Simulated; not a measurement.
**MnSe (zincblende type): how the settings move a single-point run**

Question: which choices in the input matter for MnSe (zincblende type)?

Program: an electronic-structure code. Level of theory: reference: DFT, r2SCAN, PAW with the program's default frozen-core files, scalar-relativistic. These are calculated values, not measurements.

1 further run of the same task is left out (it didn't finish).

**1. The structure to begin with**

The structure is cubic, space group F-43m (No. 216). Conventional cell: a = 4.851 Å, b = 4.851 Å, c = 4.851 Å, α = 90.00°, β = 90.00°, γ = 90.00°. Mn (site symmetry -43m) is surrounded by 4 Se at 2.10 Å. Se (site symmetry -43m) is surrounded by 4 Mn at 2.10 Å.

As a file:

```
CELL_PARAMETERS angstrom
0.00000 2.42556 2.42556
2.42556 0.00000 2.42556
2.42556 2.42556 0.00000
ATOMIC_POSITIONS crystal
Mn 0.00000 0.00000 0.00000
Se 0.25000 0.25000 0.25000
```

**2. The reference run**

File input.yaml:

```yaml
crystal:
  lattice:
    - [0.0, 2.4255634477, 2.4255634477]
    - [2.4255634477, 0.0, 2.4255634477]
    - [2.4255634477, 2.4255634477, 0.0]
  atoms:
    - { symbol: Mn, position: [0.0, 0.0, 0.0], spin: 3.0 }
    - { symbol: Se, position: [0.25, 0.25, 0.25] }
magnetization:
  spin_polarized: true
kpoints:
  mp_grid: { grid: [13, 13, 13] }
  band_path:
    path:
      - [0.0, 0.0, 0.0]
      - [-0.5, -0.5, 0.0]
      - [-0.375, -0.375, 0.25]
      - [-0.375, 0.0, 0.375]
      - [0.0, 0.0, 0.0]
      - [0.0, 0.0, 0.5]
      - [-0.5, -0.25, 0.25]
      - [-0.5, -0.5, 0.0]
    npoints: 8
scf:
  occupations: { method: fermi_dirac, width: 0.05 }
hamiltonian:
  xc: r2scan
  pseudopotentials: { kind: paw }
output:
  forces: true
  stress: true
  eigenvalues: true
  populations: true
  dos: { projected: true, de: 0.2, e_range: [-14, 8] }
  write_density: true
  write_potential: true
  elf: true
  volumetric_format: npy
```

Command:

```bash
> dft run input.yaml --threads 1 --pin off --max-ram 3072MiB --backend cpu --events-out ev --progress --plain --runs-dir out
```

Excerpt of the output:

```text
[...]
Basis set: ecut = 500 eV, 725 PW (Γ), exchange–correlation on 108×108×108 points (64 copies of the dense FFT grid, shifted against one another)
[...]
Magnetic group: BNS 216.74 (UNI 1576), of the structure as read, at distance tolerance 3.1e-5 Å
k-points: 84 of 2197 (time reversal used)
[...]
SCF iter   1: F=—  HF=-9377.509726 eV  |F-HF|=—  |Δ(HF+E_count)|=         —  Δρ=7.98e-2 (↑7.98e-2 ↓3.80e-2)  dr2=3.73e0  dr2_τ=2.44e-2  dr2_m=1.75e-1  M=3.075 μB ∫|m|=3.167 μB  β_m=1.00  ethr=3.10e-3  ⟨swp⟩=4.9  Hψ=14876  notcnv=0
[...]
preconditioner: auto → Kerker (q_TF=auto, 2.766 Å⁻¹)  [metal: Δε(μ)=0.018 eV  Ē_g=11.424 eV  σ=0.050 eV  W_gap=0.09  n_scr=14 (ndim 8)  ℏωp=25.1 eV  f_vac=0.000  D(μ)=2.07/eV (n_scr^D=14)]
[...]
SCF iter   2: F=—  HF=-9378.899371 eV  |F-HF|=—  |Δ(HF+E_count)|=    1.39e0  Δρ=4.05e-2 (↑3.21e-2 ↓4.05e-2)  dr2=1.73e0  dr2_τ=9.44e-3  dr2_m=8.91e-3  M=3.019 μB ∫|m|=3.145 μB  β_m=1.00  ethr=3.10e-3  ⟨swp⟩=2.1  Hψ=7286  notcnv=0  defer=108  κ⁻¹=1.0e0(r=1)
[...]
SCF iter  22: F=—  HF=-9380.556204 eV  |F-HF|=—  |Δ(HF+E_count)|=   7.37e-9  Δρ=2.28e-6 (↑2.28e-6 ↓2.10e-6)  dr2=5.16e-11  dr2_τ=2.31e-11  dr2_m=1.22e-9  M=0.000 μB ∫|m|=0.000 μB  β_m=0.33  ethr=3.74e-12  ⟨swp⟩=6.0  Hψ=16526  notcnv=0  κ⁻¹=3.9e-6(r=8)
SCF iter  23: F=-9380.556204 eV  HF=-9380.556204 eV  |F-HF|=2.55e-11  |Δ(HF+E_count)|=   5.64e-9  Δρ=5.22e-7 (↑5.22e-7 ↓5.18e-7)  dr2=2.41e-10  dr2_τ=9.86e-13  dr2_m=1.01e-11  M=0.000 μB ∫|m|=0.000 μB  ethr=1.00e-12  ⟨swp⟩=6.0  Hψ=16992  notcnv=0
[...]
SCF converged after 23 iterations
Magnetization: 0.0000 μB (15.5000 up, 15.5000 down)
[...]
Free energy (F): -9380.556204 eV
[...]
E sigma→0 (E₀):  -9380.549693 eV
[...]
Fermi energy:    16.096771 eV
[...]
  P = ⅓ Tr σ = 49.8258 GPa (498.258 kbar)
[...]
```

Run time: 84 s. Hardware: 1 thread of Arm Neoverse V1, shared host; peak memory 0.52 GiB.

**3. Changed: dr2_threshold 1.0e-09**

input.yaml, as its differences from that of step 2:

```diff
@@ -25,2 +25,3 @@
   occupations: { method: fermi_dirac, width: 0.05 }
+  convergence: { dr2_threshold: 1.0e-09 }
 hamiltonian:
@@ -33,6 +34 @@
   populations: true
-  dos: { projected: true, de: 0.2, e_range: [-14, 8] }
-  write_density: true
-  write_potential: true
-  elf: true
-  volumetric_format: npy
```

Command:

```bash
> dft run input.yaml --threads 1 --pin off --max-ram 3072MiB --backend cpu --events-out ev --progress --plain --runs-dir out
```

Standard output:

```text
Warning: output.stress: scf.convergence.dr2_threshold = 1e-9 eV is looser than the 2e-10 eV advised for a printed stress (1e-10 eV for each atom of the cell: 2). What an SCF threshold leaves in a stress goes as its square root, and in the free energy as the threshold itself, and one threshold admits the most on a small cell: of the crystals measured, under no hybrid functional and no lock of the moments, on runs that ended without the residual-converged pass, on stresses that held no estimate of that error, the worst erred by over 100 MPa in a component at 1e-7 eV an atom and by under 5 at 1e-10. Set scf.convergence.dr2_threshold to 2e-10 eV or tighter. The threshold is an SCF's pass mark: one that does not reach it within its budget of iterations ends unconverged, or closes short of it on a stop that the run arms, and scf.convergence.dr2_threshold's page says what that costs each kind of run
Engine: dft
Pseudopotentials: kind: paw
Pseudopotential: Mn, paw, valence charge 15, recommended cutoff 500 eV (meta_gga)
Pseudopotential: Se, paw, valence charge 16, recommended cutoff 500 eV (meta_gga)
Functional definition: r2SCAN
  parameter k0 = 0.174
  parameter k1 = 0.065
  parameter a1 = 4.9479
  exchange = r2scan_x(k0 = k0, k1 = k1, a1 = a1)
  correlation = r2scan_c
Crystal: 2 atoms, lattice volume = 28.541 Å³
Basis set: ecut = 500 eV, 725 PW (Γ), exchange–correlation on 108×108×108 points (64 copies of the dense FFT grid, shifted against one another)
Bands: 21, of which v1, the nominal top of the filled ones, is band 16 counted from 1 (15 counted from 0)
Symmetry: 24 space group operations
Space group: F-43m (ITA 216), of the structure as read, at distance tolerance 3.1e-5 Å
Magnetic group: BNS 216.74 (UNI 1576), of the structure as read, at distance tolerance 3.1e-5 Å
k-points: 84 of 2197 (time reversal used)
Non-local potential: Mn, projectors of the file, l = 0: 3, l = 1: 2, l = 2: 3, l = 3: 1
Non-local potential: Se, projectors of the file, l = 0: 2, l = 1: 2, l = 2: 3, l = 3: 1
PAW form: soft (Blöchl's): semilocal exchange-correlation on the pseudo side does not see the compensation charge
PAW frozen core: Mn, regenerated for the run's functional (the file was generated under x = pbe(κ = 0.804, μ = 0.2195149727645171), c = pbe(β = 0.06672455060314922))
PAW frozen core: Se, regenerated for the run's functional (the file was generated under x = pbe(κ = 0.804, μ = 0.2195149727645171), c = pbe(β = 0.06672455060314922))
PAW one-centre angular grid: Mn, 590 points (default); XC on 160 Gauss nodes
PAW one-centre angular grid: Se, 590 points (default); XC on 160 Gauss nodes
Initial density: superposition of atomic densities (chi_scale 0.1, normalization cell, long waves kept (reshape's long-wave potential 0.00 eV rms))
Starting moments: Σ|m| = 3 μB on 1 of 2 sites
Initial wavefunctions: pseudopotential atomic-orbital guess
Functional: x = r2scan, c = r2scan; τ floored in thin density (d = 2e-4 eV/Å³)
SCF iter   1: F=—  HF=-9377.509726 eV  |F-HF|=—  |Δ(HF+E_count)|=         —  Δρ=7.98e-2 (↑7.98e-2 ↓3.80e-2)  dr2=3.73e0  dr2_τ=2.44e-2  dr2_m=1.75e-1  M=3.075 μB ∫|m|=3.167 μB  β_m=1.00  ethr=3.10e-3  ⟨swp⟩=4.9  Hψ=14876  notcnv=0
Mixer restart at iter 1: flushing history
preconditioner: auto → Kerker (q_TF=auto, 2.766 Å⁻¹)  [metal: Δε(μ)=0.018 eV  Ē_g=11.424 eV  σ=0.050 eV  W_gap=0.09  n_scr=14 (ndim 8)  ℏωp=25.1 eV  f_vac=0.000  D(μ)=2.07/eV (n_scr^D=14)]
spin=Collinear: Kerker preconditioning applied to the charge; magnetization (m = ρ↑ − ρ↓) channel mixes plain (no charge-response kernel on spin).
SCF iter   2: F=—  HF=-9378.899371 eV  |F-HF|=—  |Δ(HF+E_count)|=    1.39e0  Δρ=4.05e-2 (↑3.21e-2 ↓4.05e-2)  dr2=1.73e0  dr2_τ=9.44e-3  dr2_m=8.91e-3  M=3.019 μB ∫|m|=3.145 μB  β_m=1.00  ethr=3.10e-3  ⟨swp⟩=2.1  Hψ=7286  notcnv=0  defer=108  κ⁻¹=1.0e0(r=1)
SCF iter   3: F=—  HF=-9380.092404 eV  |F-HF|=—  |Δ(HF+E_count)|=    1.19e0  Δρ=1.98e-2 (↑1.66e-2 ↓1.98e-2)  dr2=4.64e-1  dr2_τ=6.68e-4  dr2_m=6.97e-3  M=2.910 μB ∫|m|=3.047 μB  β_m=1.00  ethr=3.10e-3  ⟨swp⟩=3.0  Hψ=6233  notcnv=0  defer=110  κ⁻¹=1.2e-1(r=2)
SCF iter   4: F=—  HF=-9380.216739 eV  |F-HF|=—  |Δ(HF+E_count)|=   1.24e-1  Δρ=1.17e-2 (↑1.16e-2 ↓1.17e-2)  dr2=1.17e-1  dr2_τ=1.54e-3  dr2_m=9.92e-4  M=2.778 μB ∫|m|=2.914 μB  β_m=1.00  ethr=1.50e-3  ⟨swp⟩=2.1  Hψ=5822  notcnv=0  defer=117  κ⁻¹=7.7e-3(r=3)
SCF iter   5: F=—  HF=-9381.847279 eV  |F-HF|=—  |Δ(HF+E_count)|=         —  Δρ=1.53e-1 (↑1.53e-1 ↓1.37e-1)  dr2=1.57e-1  dr2_τ=8.01e-2  dr2_m=5.39e0  M=0.462 μB ∫|m|=0.633 μB  β_m=1.00  ethr=3.78e-4  ⟨swp⟩=3.0  Hψ=7052  notcnv=0  defer=117
Mixer restart at iter 5: flushing history
SCF iter   6: F=—  HF=-9380.541006 eV  |F-HF|=—  |Δ(HF+E_count)|=    1.31e0  Δρ=2.40e-2 (↑1.14e-2 ↓2.40e-2)  dr2=5.16e-2  dr2_τ=7.32e-4  dr2_m=7.63e-2  M=0.303 μB ∫|m|=0.386 μB  β_m=0.87  ethr=1.61e-4  ⟨swp⟩=3.2  Hψ=8959  notcnv=0  defer=123
SCF iter   7: F=—  HF=-9380.526764 eV  |F-HF|=—  |Δ(HF+E_count)|=   1.42e-2  Δρ=9.70e-3 (↑6.22e-3 ↓9.70e-3)  dr2=1.20e-2  dr2_τ=3.35e-4  dr2_m=1.29e-2  M=0.251 μB ∫|m|=0.305 μB  β_m=1.00  ethr=1.61e-4  ⟨swp⟩=2.1  Hψ=6520  notcnv=0  defer=121  κ⁻¹=1.0e0(r=1)
SCF iter   8: F=—  HF=-9380.528837 eV  |F-HF|=—  |Δ(HF+E_count)|=   2.07e-3  Δρ=4.01e-3 (↑3.98e-3 ↓4.01e-3)  dr2=3.99e-3  dr2_τ=4.70e-5  dr2_m=2.20e-3  M=0.177 μB ∫|m|=0.206 μB  β_m=1.00  ethr=3.89e-5  ⟨swp⟩=2.0  Hψ=5007  notcnv=0  defer=121  κ⁻¹=1.2e-2(r=2)
SCF iter   9: F=—  HF=-9380.543262 eV  |F-HF|=—  |Δ(HF+E_count)|=   1.44e-2  Δρ=2.03e-3 (↑2.03e-3 ↓1.79e-3)  dr2=1.30e-3  dr2_τ=1.63e-5  dr2_m=2.86e-4  M=0.096 μB ∫|m|=0.108 μB  β_m=0.30  ethr=1.29e-5  ⟨swp⟩=2.0  Hψ=7422  notcnv=0  defer=133  κ⁻¹=5.1e-3(r=3)
SCF iter  10: F=—  HF=-9380.555011 eV  |F-HF|=—  |Δ(HF+E_count)|=   1.17e-2  Δρ=7.74e-4 (↑7.74e-4 ↓5.63e-4)  dr2=5.62e-5  dr2_τ=2.29e-6  dr2_m=8.98e-5  M=0.003 μB ∫|m|=0.022 μB  β_m=0.38  ethr=4.19e-6  ⟨swp⟩=2.0  Hψ=7025  notcnv=0  defer=134  κ⁻¹=7.7e-5(r=4)
SCF iter  11: F=—  HF=-9380.555789 eV  |F-HF|=—  |Δ(HF+E_count)|=   7.78e-4  Δρ=4.28e-4 (↑4.28e-4 ↓4.24e-4)  dr2=3.99e-5  dr2_τ=1.27e-6  dr2_m=3.54e-5  M=0.014 μB ∫|m|=0.020 μB  β_m=0.30  ethr=1.81e-7  ⟨swp⟩=2.0  Hψ=6312  notcnv=0  defer=134  κ⁻¹=5.4e-5(r=5)
SCF iter  12: F=—  HF=-9380.556124 eV  |F-HF|=—  |Δ(HF+E_count)|=   3.34e-4  Δρ=3.15e-4 (↑3.15e-4 ↓2.60e-4)  dr2=2.35e-5  dr2_τ=2.92e-7  dr2_m=1.72e-5  M=0.006 μB ∫|m|=0.011 μB  β_m=1.00  ethr=1.29e-7  ⟨swp⟩=2.0  Hψ=6335  notcnv=0  defer=134  κ⁻¹=2.9e-5(r=6)
SCF iter  13: F=—  HF=-9380.556178 eV  |F-HF|=—  |Δ(HF+E_count)|=   5.39e-5  Δρ=1.40e-4 (↑1.40e-4 ↓1.21e-4)  dr2=6.81e-6  dr2_τ=9.01e-8  dr2_m=3.28e-6  M=0.007 μB ∫|m|=0.009 μB  β_m=1.00  ethr=7.58e-8  ⟨swp⟩=2.0  Hψ=6132  notcnv=0  defer=134  κ⁻¹=2.4e-5(r=7)
SCF iter  14: F=—  HF=-9380.556191 eV  |F-HF|=—  |Δ(HF+E_count)|=   1.37e-5  Δρ=9.56e-5 (↑6.25e-5 ↓9.56e-5)  dr2=1.50e-6  dr2_τ=2.66e-8  dr2_m=1.24e-6  M=0.004 μB ∫|m|=0.005 μB  β_m=1.00  ethr=2.20e-8  ⟨swp⟩=2.0  Hψ=6143  notcnv=0  defer=134  κ⁻¹=5.5e-6(r=8)
SCF iter  15: F=—  HF=-9380.556198 eV  |F-HF|=—  |Δ(HF+E_count)|=   6.43e-6  Δρ=5.19e-5 (↑3.06e-5 ↓5.19e-5)  dr2=9.08e-7  dr2_τ=7.67e-9  dr2_m=1.56e-7  M=0.001 μB ∫|m|=0.002 μB  β_m=1.00  ethr=4.84e-9  ⟨swp⟩=2.0  Hψ=6140  notcnv=0  defer=134  κ⁻¹=5.3e-6(r=8)
SCF iter  16: F=—  HF=-9380.556201 eV  |F-HF|=—  |Δ(HF+E_count)|=   3.45e-6  Δρ=2.57e-5 (↑1.50e-5 ↓2.57e-5)  dr2=3.53e-7  dr2_τ=1.92e-9  dr2_m=1.86e-8  M=0.001 μB ∫|m|=0.001 μB  β_m=1.00  ethr=2.93e-9  ⟨swp⟩=2.0  Hψ=6139  notcnv=0  defer=134  κ⁻¹=2.7e-6(r=8)
SCF iter  17: F=—  HF=-9380.556204 eV  |F-HF|=—  |Δ(HF+E_count)|=   2.62e-6  Δρ=1.26e-5 (↑1.08e-5 ↓1.26e-5)  dr2=3.46e-8  dr2_τ=1.07e-9  dr2_m=2.17e-8  M=0.001 μB ∫|m|=0.001 μB  β_m=1.00  ethr=1.14e-9  ⟨swp⟩=2.2  Hψ=6184  notcnv=0  defer=134  κ⁻¹=4.8e-6(r=8)
SCF iter  18: F=—  HF=-9380.556204 eV  |F-HF|=—  |Δ(HF+E_count)|=   1.40e-7  Δρ=8.53e-6 (↑7.64e-6 ↓8.53e-6)  dr2=2.45e-8  dr2_τ=3.16e-10  dr2_m=8.30e-9  M=0.001 μB ∫|m|=0.001 μB  β_m=1.00  ethr=1.12e-10  ⟨swp⟩=2.0  Hψ=6143  notcnv=0  defer=134  κ⁻¹=5.5e-5(r=8)
SCF iter  19: F=—  HF=-9380.556204 eV  |F-HF|=—  |Δ(HF+E_count)|=   8.23e-8  Δρ=4.95e-6 (↑4.95e-6 ↓2.39e-6)  dr2=4.73e-9  dr2_τ=9.13e-11  dr2_m=1.69e-9  M=0.000 μB ∫|m|=0.000 μB  β_m=1.00  ethr=7.90e-11  ⟨swp⟩=2.0  Hψ=6135  notcnv=0  defer=134  κ⁻¹=2.6e-5(r=8)
SCF iter  20: F=—  HF=-9380.556204 eV  |F-HF|=—  |Δ(HF+E_count)|=   1.27e-8  Δρ=2.25e-6 (↑2.25e-6 ↓1.01e-6)  dr2=1.67e-9  dr2_τ=1.33e-11  dr2_m=1.83e-10  M=0.000 μB ∫|m|=0.000 μB  β_m=1.00  ethr=1.53e-11  ⟨swp⟩=2.0  Hψ=6146  notcnv=0  defer=134  κ⁻¹=5.2e-6(r=8)
SCF iter  21: F=—  HF=-9380.556204 eV  |F-HF|=—  |Δ(HF+E_count)|=   3.36e-9  Δρ=8.23e-7 (↑8.23e-7 ↓4.70e-7)  dr2=2.80e-10  dr2_τ=3.51e-12  dr2_m=3.50e-11  M=0.000 μB ∫|m|=0.000 μB  β_m=0.64  ethr=5.38e-12  ⟨swp⟩=2.0  Hψ=6150  notcnv=0  defer=134  κ⁻¹=4.6e-6(r=8)
SCF iter  22: F=—  HF=-9380.556204 eV  |F-HF|=—  |Δ(HF+E_count)|=   5.54e-9  Δρ=5.31e-7 (↑3.05e-7 ↓5.31e-7)  dr2=5.45e-11  dr2_τ=6.88e-13  dr2_m=1.97e-11  M=0.000 μB ∫|m|=0.000 μB  β_m=0.30  ethr=1.00e-12  ⟨swp⟩=2.5  Hψ=6250  notcnv=0  defer=134  κ⁻¹=3.9e-6(r=8)
SCF iter  23: F=-9380.556204 eV  HF=-9380.556204 eV  |F-HF|=2.18e-11  |Δ(HF+E_count)|=   3.59e-9  Δρ=5.32e-7 (↑5.32e-7 ↓5.08e-7)  dr2=2.39e-10  dr2_τ=1.01e-12  dr2_m=1.11e-11  M=0.000 μB ∫|m|=0.000 μB  ethr=1.00e-12  ⟨swp⟩=5.3  Hψ=15830  notcnv=0
SCF 1 converged in 23 iterations: F = -9380.556204 eV  dr2 = 2.39e-10
WARN: the starting moments were not kept: the SCF closed with an absolute magnetisation of 1.0e-5 μB, where they sum to 3 μB in size (1 site). That is at most 0.1 of that sum. Measured as dr2_m measures the in/out step, that magnetisation stands 1.6e-10 eV from none, at or under the dr2_threshold of 1.0e-9 eV: it is no larger than a step whose dr2_m would equal this threshold. The system may hold no moment; this SCF shows only that its start led to no more than that. To try another start: raise the starting moments (crystal.atoms[].spin, magnetization.per_species, magnetization.initial_magnetization, or on a non-collinear deck that types none of these the spinor_matrix: blocks that start its atoms; where the total moment is fixed, keep their sum and leave initial_magnetization as it is; typed ones take the place of any that the run laid by itself, positive ones on a crystal's lanthanoids without a Hubbard term where scf.initial_density.shell_occupations: [] is typed) or, if the notice of its spin-set hold's release reads "site moments contracting" or "site moments show no strong build", lengthen the hold (scf.mixing.spin_hold: { on: { confirm: 4 } }). Each may lead to a state that holds a moment. A second SCF, from the converged charge density, with the starting moments and any scf.initial_density.shell_occupations laid on it anew, would have followed, and was not run: the deck does not ask for one (magnetization.retry_lost_moments is false, the default). To let it run, set magnetization.retry_lost_moments: true and run the deck again, where that key's refused combinations let it; where memory then withholds it, that run's warning says so.
this state was not tested for a lower state beside it, because the mixer in use, unlike msr1, does not test its closes by its own steps (another_mixer; see scf.mixing.algorithm and scf.lower_state_search)
NSCF: frozen V_eff on 57 k-points
SCF converged after 23 iterations
Magnetization: 0.0000 μB (15.5000 up, 15.5000 down)
Absolute magnetization: 0.0000 μB (∫|ρ↑−ρ↓|, with the PAW one-centre terms)
Spin contamination: 0.0000 ħ² per cell (⟨S²⟩ above its minimum at these occupations)
Per-site moments (μB) at R_I (Å): [(9.100562231251682e-6, 0.8664973202321568), (-1.993609532608893e-7, 0.8664973202321568)]
Free energy (F): -9380.556204 eV
Harris-Foulkes:  -9380.556204 eV  (|F-HF|=2.18e-11)
Internal energy: -9380.543181 eV  (E = F + TS)
E sigma→0 (E₀):  -9380.549693 eV
Entropy (-TS):   -0.013023 eV (-6.511 meV/atom)
Fermi energy:    16.096771 eV
--- Per-component energies (eV) ---
  E_band       = -523.176915
  E_kinetic    = 443.872424
  E_local      = -4107.454348  (includes V_loc(G=0)·N_el)
  E_nonlocal   = -349.746921
  E_hartree    = 1930.741985
  E_xc         = -213.945180
  E_vxc        = -276.298918  (∫ρ·V_xc dr)
  E_paw        = -3237.634522  (= ΣΔE_a)
  E_vpaw       = -111.833296  (= ΣTr[D̂ρ^β])
  E_aug_tail   = -0.000199  (compensation charges beyond the density's cutoff)
  E_vtau       = 16.799532  (kinetic-family band-sum trace: ∫τ·v_τ [+ j·A + Jᵃ·Aᵃ] dr)
  E_ewald      = -3844.328607
  E_core_change = -2.047813  (= ΣΔE_core)
  E_smearing   = -0.013023  (= −TS)
  E_closure    = 0.000000  (closes the sum)
  Σ components = -9380.556204   (vs F -9380.556204, Δ=0.00e0)
--- Forces (eV/Å), atoms counted from 1 ---
  atom   1  Mn    -0.00000000     0.00000000    -0.00000000
  atom   2  Se    -0.00000000     0.00000000     0.00000000
  max |Σ_I F_I| component: 3.68e-16 eV/Å
--- Stress (GPa, compression-positive) ---
       49.825840      -0.000000       0.000000
       -0.000000      49.825840      -0.000000
        0.000000      -0.000000      49.825840
  P = ⅓ Tr σ = 49.8258 GPa (498.258 kbar)
--- Band table (eV; the first three rows and the last of 168) ---
  k-point 0 ↑: bands = ["-65.5505", "-33.6749", "-33.6749", "-33.6749", "-33.3809", "-33.3809", "-32.8741", "-32.8741", "-32.8741", "-0.9203", "11.0796", "11.0796", "11.0796", "15.0865", "15.0865", "21.2484", "21.3695", "21.3695", "21.3695", "25.0879", "25.0879"]
  k-point 1 ↑: bands = ["-65.5504", "-33.6726", "-33.6726", "-33.6659", "-33.3810", "-33.3810", "-32.8860", "-32.8767", "-32.8767", "-0.8404", "10.9253", "11.1058", "11.1058", "15.0650", "15.0650", "20.5227", "21.2300", "21.2300", "21.8562", "25.1744", "25.2786"]
  k-point 2 ↑: bands = ["-65.5499", "-33.6662", "-33.6662", "-33.6393", "-33.3810", "-33.3810", "-32.9205", "-32.8841", "-32.8841", "-0.6104", "10.5113", "11.1745", "11.1745", "15.0253", "15.0253", "19.4051", "20.8641", "20.8641", "22.4225", "25.3368", "25.7050"]
  k-point 83 ↓: bands = ["-65.5465", "-33.5977", "-33.5789", "-33.4075", "-33.3928", "-33.3838", "-33.1694", "-32.9913", "-32.9716", "1.3692", "9.3769", "10.2996", "11.6669", "14.1199", "15.2180", "15.8443", "16.8707", "17.7056", "24.4994", "26.2614", "27.2150"]
--- Löwdin populations: 2 sites ---
  site symbol       q [e]    m [muB]
     0     Mn     14.8725     0.0000
     1     Se     15.8689    -0.0000
  spilling = 0.008343 (of n_electrons = 31.000000)
```

It took 76 s on 1 thread of Arm Neoverse V1, shared host; peak memory 0.52 GiB.

Energy and cycle count are those of the reference, so the change (convergence setting) left the result and the number of cycles as they were.

**4. All runs together**

```tsv
run	ending	energy change	pressure (GPa)	gap (eV)	force (eV/Å)	cycles	time
reference	converged	0	49.8	0.00	0.00	23	84 s
1: dr2_threshold 1.0e-09	converged	0.0 meV/atom	49.8	0.00	0.00	23	76 s
```

Times don't compare one to one where runs were asked for different outputs or read a saved state (see the inputs); cycles may leave out searches for a lower state.

Residual by cycle in the longest SCF loop of each run; runs are numbered as in the table. The quantity is the density residual dr2, in eV.

```tsv
cycle	reference	run 1
1	3.73	3.73
3	0.464	0.464
5	0.157	0.157
7	0.012	0.012
9	0.0013	0.0013
11	4.0e-5	4.0e-5
13	6.8e-6	6.8e-6
15	9.1e-7	9.1e-7
17	3.4e-8	3.5e-8
19	4.7e-9	4.7e-9
21	1.2e-9	2.8e-10
23	2.4e-10	2.4e-10
```

What this shows: Energy and cycle count are those of the reference, so the change (convergence setting) left the result and the number of cycles as they were. The structure is not at rest: the sound run finds 50 GPa, so these are no properties of the relaxed crystal. 
